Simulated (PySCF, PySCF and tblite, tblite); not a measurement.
# C5H13NSi: a path driven as ring inversion, and NMR exchange, part 4 of 4

PySCF and tblite. Atoms count from 0. Earlier steps stand in the parts before.

### 22 Single-point energy, saddle of leg 2: PBE0/6-31G*

What the job is given:

```
{"job": {"kind": "sp", "xc": "PBE0", "basis": "6-31G*", "pop": false}, "charge": 0, "multiplicity": 1}
C      1.944831     0.270941    -0.954591
N      1.229534     0.262678     0.298788
C      0.237320     1.338030     0.377578
C     -1.177434     0.948733     0.807574
C     -1.841206    -0.008601    -0.181459
Si    -0.817449    -1.611504    -0.289133
C      0.754641    -1.064721     0.658332
H      1.309060     0.038811    -1.824653
H      2.747662    -0.464804    -0.910293
H      2.391987     1.254231    -1.101681
H      0.157697     1.828940    -0.600991
H      0.623447     2.083861     1.086906
H     -1.758753     1.872802     0.878539
H     -1.157462     0.501835     1.802738
H     -1.911870     0.481106    -1.154661
H     -2.864499    -0.207199     0.138980
H     -1.460105    -2.732943     0.401760
H     -0.543731    -1.979272    -1.683134
H      1.587678    -1.755101     0.516575
H      0.548651    -1.057824     1.732827
```

What it wrote:

```text
coarse grid: 16176 points
cycle   1  E = -542.1451374934  dE =  6.511e-01  |g| = 4.211e-01  |ddm| = 3.833e+00
cycle   2  E = -542.1287533224  dE =  1.638e-02  |g| = 4.937e-01  |ddm| = 1.054e+00
cycle   3  E = -542.1942079346  dE = -6.545e-02  |g| = 5.860e-02  |ddm| = 6.110e-01
cycle   4  E = -542.1948707586  dE = -6.628e-04  |g| = 2.370e-02  |ddm| = 7.286e-02
cycle   5  E = -542.1949825035  dE = -1.117e-04  |g| = 7.029e-03  |ddm| = 2.621e-02
cycle   6  E = -542.1949930850  dE = -1.058e-05  |g| = 1.365e-03  |ddm| = 8.581e-03
cycle   7  E = -542.1949935646  dE = -4.796e-07  |g| = 3.093e-04  |ddm| = 1.804e-03
final grid: 148800 points
cycle   8  E = -542.1277838606  dE = -4.294e-05  |g| = 9.180e-03  |ddm| = 2.986e-02
cycle   9  E = -542.1277743186  dE =  9.542e-06  |g| = 1.103e-02  |ddm| = 2.158e-02
cycle  10  E = -542.1278067991  dE = -3.248e-05  |g| = 9.513e-04  |ddm| = 1.230e-02
cycle  11  E = -542.1278069956  dE = -1.965e-07  |g| = 2.668e-04  |ddm| = 1.148e-03
cycle  12  E = -542.1278070098  dE = -1.422e-08  |g| = 6.212e-05  |ddm| = 2.673e-04
cycle  13  E = -542.1278070106  dE = -7.931e-10  |g| = 2.369e-05  |ddm| = 9.108e-05
converged SCF energy = -542.1278070106
```

Wall time 9.7 s (1 thread of Intel Xeon Platinum 8175M at 2.50GHz, shared host); peak memory 0.58 GiB.

Key values: HOMO -5.26 eV, LUMO 1.34 eV; dipole 0.67 D.

Single-point energy, minimum 2: PBE0/6-31G*:

What the job is given:

```
{"job": {"kind": "sp", "xc": "PBE0", "basis": "6-31G*", "pop": false}, "charge": 0, "multiplicity": 1}
C      1.688633     0.293011    -1.102851
N      1.243734     0.280033     0.270507
C      0.293842     1.331030     0.609459
C     -1.195388     0.952916     0.712797
C     -1.664100     0.001498    -0.387031
Si    -0.754760    -1.658034    -0.164306
C      0.839578    -1.045192     0.711069
H      0.902955     0.057215    -1.836190
H      2.485715    -0.442643    -1.213315
H      2.098744     1.275908    -1.335141
H      0.405962     2.127091    -0.130634
H      0.599009     1.744713     1.580953
H     -1.770332     1.882616     0.683738
H     -1.386065     0.487476     1.683031
H     -1.468894     0.448768    -1.363015
H     -2.745373    -0.123717    -0.315732
H     -1.501753    -2.562956     0.714464
H     -0.493851    -2.310313    -1.451605
H      1.686878    -1.716065     0.555098
H      0.682206    -0.991926     1.791355
```

What it wrote:

```text
coarse grid: 16176 points
cycle   1  E = -542.1467841939  dE =  6.538e-01  |g| = 4.210e-01  |ddm| = 3.836e+00
cycle   2  E = -542.1303085108  dE =  1.648e-02  |g| = 4.942e-01  |ddm| = 1.058e+00
cycle   3  E = -542.1958532387  dE = -6.554e-02  |g| = 5.802e-02  |ddm| = 6.121e-01
cycle   4  E = -542.1965111090  dE = -6.579e-04  |g| = 2.250e-02  |ddm| = 7.226e-02
cycle   5  E = -542.1966091729  dE = -9.806e-05  |g| = 7.477e-03  |ddm| = 2.616e-02
cycle   6  E = -542.1966211182  dE = -1.195e-05  |g| = 1.256e-03  |ddm| = 8.948e-03
cycle   7  E = -542.1966215281  dE = -4.100e-07  |g| = 3.024e-04  |ddm| = 1.738e-03
final grid: 148800 points
cycle   8  E = -542.1292065261  dE = -3.487e-05  |g| = 9.182e-03  |ddm| = 2.752e-02
cycle   9  E = -542.1291956457  dE =  1.088e-05  |g| = 1.129e-02  |ddm| = 2.192e-02
cycle  10  E = -542.1292294389  dE = -3.379e-05  |g| = 9.089e-04  |ddm| = 1.259e-02
cycle  11  E = -542.1292296158  dE = -1.769e-07  |g| = 2.574e-04  |ddm| = 1.072e-03
cycle  12  E = -542.1292296290  dE = -1.320e-08  |g| = 6.100e-05  |ddm| = 2.706e-04
cycle  13  E = -542.1292296298  dE = -7.806e-10  |g| = 2.220e-05  |ddm| = 9.040e-05
converged SCF energy = -542.1292296298
```

It took 10 s on 1 thread of Intel Xeon Platinum 8175M at 2.50GHz, shared host; peak memory 0.58 GiB.

Key values: HOMO -5.30 eV, LUMO 1.32 eV; dipole 0.72 D.

### 23 Second level: PBE0/6-31G* + D3(BJ)

What the job is given:

```
{"job": {"smiles": "CN1CCC[SiH2]C1", "charge": 0, "mult": 1, "motion": "ring", "what": "6-membered ring", "atoms": [1, 2, 3, 4, 5, 6], "ring": [1, 2, 3, 4, 5, 6], "study": "path", "level": {"kind": "nmr", "xc": "PBE0", "basis": "6-31G*", "wide": true}, "fields": [80, 300, 800], "first": 5, "seed": 609, "kind": "pathvar"}, "charge": 0, "multiplicity": 1}
C      2.406913     0.418071     0.004142
N      1.018613     0.087711     0.245813
C      0.136080     1.186413    -0.104924
C     -1.223109     1.081020     0.584472
C     -2.077475    -0.047922     0.014997
Si    -1.097294    -1.669668     0.118097
C      0.648561    -1.145731    -0.428391
H      2.623026     0.607468    -1.060540
H      3.031657    -0.409477     0.339399
H      2.675117     1.305894     0.576559
H     -0.010520     1.253479    -1.199508
H      0.616346     2.113269     0.221787
H     -1.742364     2.037382     0.473852
H     -1.052527     0.912133     1.649102
H     -2.327261     0.183447    -1.022747
H     -3.020947    -0.103587     0.558243
H     -1.063155    -2.166482     1.496795
H     -1.636207    -2.690459    -0.789368
H      0.710769    -1.032177    -1.526535
H      1.378629    -1.910105    -0.154282
```

What it wrote:

```text
stationary points (kcal/mol above the start)
  n  kind          group   xTB      DFT    lowest mode
  0  minimum      C1       0.00     0.00     108.4
  1  saddle       C1       4.30     6.83     -73.9
  2  intermediate C1       3.83     6.55      72.6
  3  saddle       C1       4.75     7.87     -69.2
  4  intermediate C1       4.20     6.80      89.1
  5  saddle       C1       5.55     7.95     -96.7
  6  minimum      C1       0.10     2.44     125.1

GFN2-xTB energies: T/K, barrier G, reaction G (kcal/mol), k forward, k back (1/s)
 150.00     5.81     0.50   9.99e+03   5.36e+04
 200.00     5.88     0.53   1.33e+06   5.03e+06
 250.00     5.97     0.55   2.45e+07   7.47e+07
 298.15     6.06     0.58   1.57e+08   4.18e+08
 350.00     6.18     0.60   6.52e+08   1.55e+09
 400.00     6.31     0.63    1.8e+09   3.95e+09
 500.00     6.59     0.66   7.38e+09   1.44e+10

PBE0/pcSseg-1 + D3(BJ) energies: T/K, barrier G, reaction G (kcal/mol), k forward, k back (1/s)
 150.00     8.64     3.42      0.413   4.01e+04
 200.00     8.76     3.45        601   3.53e+06
 250.00     8.89     3.48   4.78e+04   5.23e+07
 298.15     9.04     3.50   8.08e+05   2.98e+08
 350.00     9.20     3.53   7.13e+06   1.14e+09
 400.00     9.37     3.55   3.41e+07   2.96e+09
 500.00     9.74     3.59   3.06e+08   1.13e+10

PBE0/6-31G* + D3(BJ) energies: T/K, barrier G, reaction G (kcal/mol), k forward, k back (1/s)
 150.00     8.15     2.83       1.89   2.53e+04
 200.00     8.27     2.86   1.89e+03   2.51e+06
 250.00     8.40     2.89   1.19e+05   3.97e+07
 298.15     8.55     2.91   1.74e+06   2.36e+08
 350.00     8.72     2.93   1.37e+07   9.29e+08
 400.00     8.89     2.96   6.02e+07   2.48e+09
 500.00     9.25     2.99    4.8e+08   9.77e+09
```

It took 5.6 min on 1 thread of Intel Xeon Platinum 8175M at 2.50GHz, shared host; peak memory 1 GiB. This counts the runs that the step sums up.

Barriers by level (kcal/mol; entropies in cal/(mol K)). Zero-point and thermal terms come from xTB in every row. ΔG‡ leaves symmetry out; the rate counts one path and all 3 saddles; effective ΔG‡, where given, is the barrier that would give that rate by Eyring's equation alone:

```tsv
level	ΔE‡	with zero-point	ΔH‡	ΔS‡	ΔG‡ (298 K)	ΔE of reaction	k at 298 K (1/s)	effective ΔG‡
GFN2-xTB	5.55	5.71	5.34	-2.4	6.06	0.11	1.6e+08	6.27
PBE0/pcSseg-1 + D3(BJ)	8.36	8.45	7.96	-3.6	9.04	3.03	8.1e+05	9.39
PBE0/6-31G* + D3(BJ)	7.87	7.97	7.47	-3.6	8.55	2.44	1.7e+06	8.94
```

### 24 Outcome

What follows sums up all 4 parts.

| quantity | value |
| --- | --- |
| barrier (PBE0/pcSseg-1 + D3(BJ)) | ΔE‡ 8.4, ΔG‡(298 K) 9.0 kcal/mol |
| barrier (GFN2-xTB) | ΔE‡ 5.5 kcal/mol |
| rate at 298 K | 8.1e+05 s⁻¹ |
| end of the path | 3.0 kcal/mol from the start |

What this shows: The barrier is 8.4 kcal/mol at the DFT level (xTB: 5.5); with thermal terms and the count of paths the DFT value gives a rate of 8.1e+05 s⁻¹ at 298 K. An error of 1.4 kcal/mol changes that rate tenfold. It was not proven that each saddle links the two ends. PBE0/6-31G* + D3(BJ) moves the barrier from 8.4 to 7.9 kcal/mol.
